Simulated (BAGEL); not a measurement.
# HF/6-31G(d) (density fitting with cc-pvqz-jkfit, spherical functions) run of C2H6Cl2Si (dichlorodimethylsilane)

Aim: the vertical ionisation energy of C2H6Cl2Si (dichlorodimethylsilane) at HF/6-31G* (density fitting with cc-pvqz-jkfit, spherical functions), from 2 runs. 

The calculation is run with BAGEL 1.2.2.

1 further run of the same task is left out (set aside as unsound or not needed).

### Step 1. Starting point

The species is C2H6Cl2Si (11 atoms), meant as a singlet with charge 0. As SMILES, `C[Si](C)(Cl)Cl`. Geometry: relaxed at PBE0-D4/def2-TZVP.

Bond lengths: C1–Si2 1.851 Å, Si2–C3 1.851 Å, Si2–Cl4 2.058 Å, Si2–Cl5 2.058 Å, C1–H6 1.093 Å, C1–H7 1.091 Å, C1–H8 1.093 Å, C3–H9 1.093 Å, C3–H10 1.091 Å, C3–H11 1.093 Å. Some angles: C1–Si2–C3 114.5°, C1–Si2–Cl4 108.6°, C1–Si2–Cl5 108.6°, C3–Si2–Cl4 108.6°, C3–Si2–Cl5 108.6°, Cl4–Si2–Cl5 107.7°, Si2–C1–H6 110.3°, Si2–C1–H7 110.5°, Si2–C1–H8 110.3°, Si2–C3–H9 110.3°.

### Step 2. A single-point energy at HF/6-31G(d) (density fitting with cc-pvqz-jkfit, spherical functions)

input.json

```json
{ "bagel": [

{
  "title": "molecule",
  "basis": "6-31gs.json",
  "df_basis": "cc-pvqz-jkfit",
  "angstrom": true,
  "geometry": [
    { "atom": "C", "xyz": [   -1.474780,    0.260330,    0.569630 ] },
    { "atom": "Si", "xyz": [    0.049440,    0.400780,   -0.470390 ] },
    { "atom": "C", "xyz": [    1.413930,   -0.753620,    0.009340 ] },
    { "atom": "Cl", "xyz": [   -0.457830,    0.039560,   -2.432040 ] },
    { "atom": "Cl", "xyz": [    0.750400,    2.332220,   -0.351670 ] },
    { "atom": "H", "xyz": [   -1.240880,    0.476080,    1.614990 ] },
    { "atom": "H", "xyz": [   -2.234960,    0.966850,    0.231850 ] },
    { "atom": "H", "xyz": [   -1.886320,   -0.749770,    0.503510 ] },
    { "atom": "H", "xyz": [    1.724400,   -0.565080,    1.039920 ] },
    { "atom": "H", "xyz": [    2.278000,   -0.616910,   -0.643230 ] },
    { "atom": "H", "xyz": [    1.078600,   -1.790430,   -0.071900 ] }
  ]
},
{
  "title": "hf"
},
{
  "title": "print",
  "file": "orbitals.molden",
  "orbitals": true
}

]}
```

The basis set 6-31G* is read from a file made from the Basis Set Exchange's data (not shown).

Run with:

```bash
$ BAGEL_NUM_THREADS=1 BAGEL input.json > input.out
```

What it wrote:

```text
* using 1 threads per process

  ===============================================================
  ===============================================================

  *** Geometry ***

  { "atom" : "C", "xyz" : [     -2.786930,      0.491952,      1.076445 ] },
  { "atom" : "Si", "xyz" : [      0.093428,      0.757364,     -0.888908 ] },
  { "atom" : "C", "xyz" : [      2.671940,     -1.424135,      0.017650 ] },
  { "atom" : "Cl", "xyz" : [     -0.865173,      0.074758,     -4.595890 ] },
  { "atom" : "Cl", "xyz" : [      1.418050,      4.407257,     -0.664560 ] },
  { "atom" : "H", "xyz" : [     -2.344923,      0.899661,      3.051889 ] },
  { "atom" : "H", "xyz" : [     -4.223462,      1.827082,      0.438133 ] },
  { "atom" : "H", "xyz" : [     -3.564628,     -1.416860,      0.951496 ] },
  { "atom" : "H", "xyz" : [      3.258644,     -1.067846,      1.965164 ] },
  { "atom" : "H", "xyz" : [      4.304796,     -1.165791,     -1.215529 ] },
  { "atom" : "H", "xyz" : [      2.038259,     -3.383422,     -0.135871 ] },

  Number of auxiliary basis functions:      962

  Since a DF basis is specified, we compute 2- and 3-index integrals:
    o Being stored without compression. Storage requirement is 0.068 GB

  Number of basis functions:       94
  Number of electrons      :       66

    * METHOD: MOLECULE                             1.80

  *** RHF ***

  === Nuclear Repulsion ===
   364.6542020153

      * DIIS with orbital gradients will be used.

  === RHF iteration (6-31gs.json) ===
      0      -1287.11550621          0.01125443           0.33
      1      -1287.22546431          0.00420361           0.34
      2      -1287.23966887          0.00098173           0.37
      3      -1287.24070009          0.00013969           0.33
      4      -1287.24072194          0.00003789           0.33
      5      -1287.24072394          0.00000867           0.34
      6      -1287.24072404          0.00000252           0.31
      7      -1287.24072405          0.00000082           0.32
      8      -1287.24072405          0.00000014           0.31
      9      -1287.24072405          0.00000004           0.33
     10      -1287.24072405          0.00000001           0.31
     11      -1287.24072405          0.00000000           0.31
    * SCF iteration converged.

    * Permanent dipole moment:
           (    0.093058,     0.754418,    -0.885431) a.u.

    * METHOD: HF                                   4.59

    * METHOD: PRINT                                0.02

  ===============================================================
```

It took 6.9 s on 1 thread of Intel Xeon Platinum 8259CL at 2.50GHz (Skylake/Cascade Lake), shared host; peak memory 0.26 GiB.

### Step 3. The doublet cation, same level

hf.json

```json
{ "bagel" : [

{
  "title" : "molecule",
  "basis" : "6-31gs.json",
  "df_basis" : "cc-pvqz-jkfit",
  "angstrom" : "true",
  "geometry" : [
    { "atom" : "C", "xyz" : [      -1.474780,       0.260330,       0.569630 ] },
    { "atom" : "Si", "xyz" : [       0.049440,       0.400780,      -0.470390 ] },
    { "atom" : "C", "xyz" : [       1.413930,      -0.753620,       0.009340 ] },
    { "atom" : "Cl", "xyz" : [      -0.457830,       0.039560,      -2.432040 ] },
    { "atom" : "Cl", "xyz" : [       0.750400,       2.332220,      -0.351670 ] },
    { "atom" : "H", "xyz" : [      -1.240880,       0.476080,       1.614990 ] },
    { "atom" : "H", "xyz" : [      -2.234960,       0.966850,       0.231850 ] },
    { "atom" : "H", "xyz" : [      -1.886320,      -0.749770,       0.503510 ] },
    { "atom" : "H", "xyz" : [       1.724400,      -0.565080,       1.039920 ] },
    { "atom" : "H", "xyz" : [       2.278000,      -0.616910,      -0.643230 ] },
    { "atom" : "H", "xyz" : [       1.078600,      -1.790430,      -0.071900 ] }
  ]
},

{
  "title" : "uhf",
  "charge" : 1,
  "nopen" : 1
},

{
  "title" : "print",
  "file" : "orbitals.molden",
  "orbitals" : "true"
}

]}
```

The basis set 6-31G* is read from a file made from the Basis Set Exchange's data (not shown).

Run with:

```bash
$ BAGEL_NUM_THREADS=1 BAGEL hf.json > hf.out
```

What it wrote:

```text
* using 1 threads per process

  ===============================================================
  ===============================================================

  *** Geometry ***

  { "atom" : "C", "xyz" : [     -2.786930,      0.491952,      1.076445 ] },
  { "atom" : "Si", "xyz" : [      0.093428,      0.757364,     -0.888908 ] },
  { "atom" : "C", "xyz" : [      2.671940,     -1.424135,      0.017650 ] },
  { "atom" : "Cl", "xyz" : [     -0.865173,      0.074758,     -4.595890 ] },
  { "atom" : "Cl", "xyz" : [      1.418050,      4.407257,     -0.664560 ] },
  { "atom" : "H", "xyz" : [     -2.344923,      0.899661,      3.051889 ] },
  { "atom" : "H", "xyz" : [     -4.223462,      1.827082,      0.438133 ] },
  { "atom" : "H", "xyz" : [     -3.564628,     -1.416860,      0.951496 ] },
  { "atom" : "H", "xyz" : [      3.258644,     -1.067846,      1.965164 ] },
  { "atom" : "H", "xyz" : [      4.304796,     -1.165791,     -1.215529 ] },
  { "atom" : "H", "xyz" : [      2.038259,     -3.383422,     -0.135871 ] },

  Number of auxiliary basis functions:      962

  Since a DF basis is specified, we compute 2- and 3-index integrals:
    o Being stored without compression. Storage requirement is 0.068 GB

  Number of basis functions:       94
  Number of electrons      :       66

    * METHOD: MOLECULE                             1.81

  *** Open-shell HF ***

  === Nuclear Repulsion ===
   364.6542020153

      * DIIS with orbital gradients will be used.

  === UHF iteration (6-31gs.json) ===
      0      -1286.69979961          0.02175567           0.71
      1      -1286.81167862          0.01088466           0.64
      2      -1286.83116346          0.00546308           0.65
      3      -1286.83793148          0.00079498           0.64
      4      -1286.83842282          0.00031571           0.63
      5      -1286.83853842          0.00017124           0.65
      6      -1286.83866114          0.00010134           0.63
      7      -1286.83870382          0.00006193           0.63
      8      -1286.83872642          0.00003246           0.72
      9      -1286.83873217          0.00001275           0.79
     10      -1286.83873291          0.00000420           0.63
     11      -1286.83873299          0.00000227           0.63
     12      -1286.83873302          0.00000115           0.63
     13      -1286.83873302          0.00000040           0.64
     14      -1286.83873303          0.00000021           0.63
     15      -1286.83873303          0.00000017           0.63
     16      -1286.83873303          0.00000009           0.63
     17      -1286.83873303          0.00000003           0.63
     18      -1286.83873303          0.00000002           0.63
     19      -1286.83873303          0.00000001           0.65
     20      -1286.83873303          0.00000001           0.64
    * SCF iteration converged.

    * S^2 (UHF) is 0.7859

    * Permanent dipole moment:
           (    0.183301,     1.485780,    -1.743866) a.u.

    * METHOD: UHF                                 14.31

    * METHOD: PRINT                                0.02

  ===============================================================
```

Run time: 17 s. Hardware: 1 thread of Intel Xeon Platinum 8259CL at 2.50GHz (Skylake/Cascade Lake), shared host; peak memory 0.26 GiB.

### Step 4. What came out

Level: HF/6-31G* (density fitting with cc-pvqz-jkfit, spherical functions).

| quantity | value |
| --- | --- |
| singlet C2H6Cl2Si: total energy | -1287.24072 Eh |
| singlet C2H6Cl2Si: dipole moment | 2.97 D |
| singlet C2H6Cl2Si: HOMO energy | -11.89 eV |
| singlet C2H6Cl2Si: LUMO energy | 4.93 eV |
| singlet C2H6Cl2Si: HOMO–LUMO gap | 16.82 eV |
| doublet cation: total energy | -1286.83873 Eh |
| doublet cation: ⟨S²⟩ | 0.786 |
| vertical ionisation energy (to the doublet cation) | 10.939 eV |

**Reading.** The vertical ionisation energy comes to 10.94 eV (252 kcal/mol). −ε(HOMO) before ionisation, 11.89 eV, is 0.95 eV above this ionisation energy.
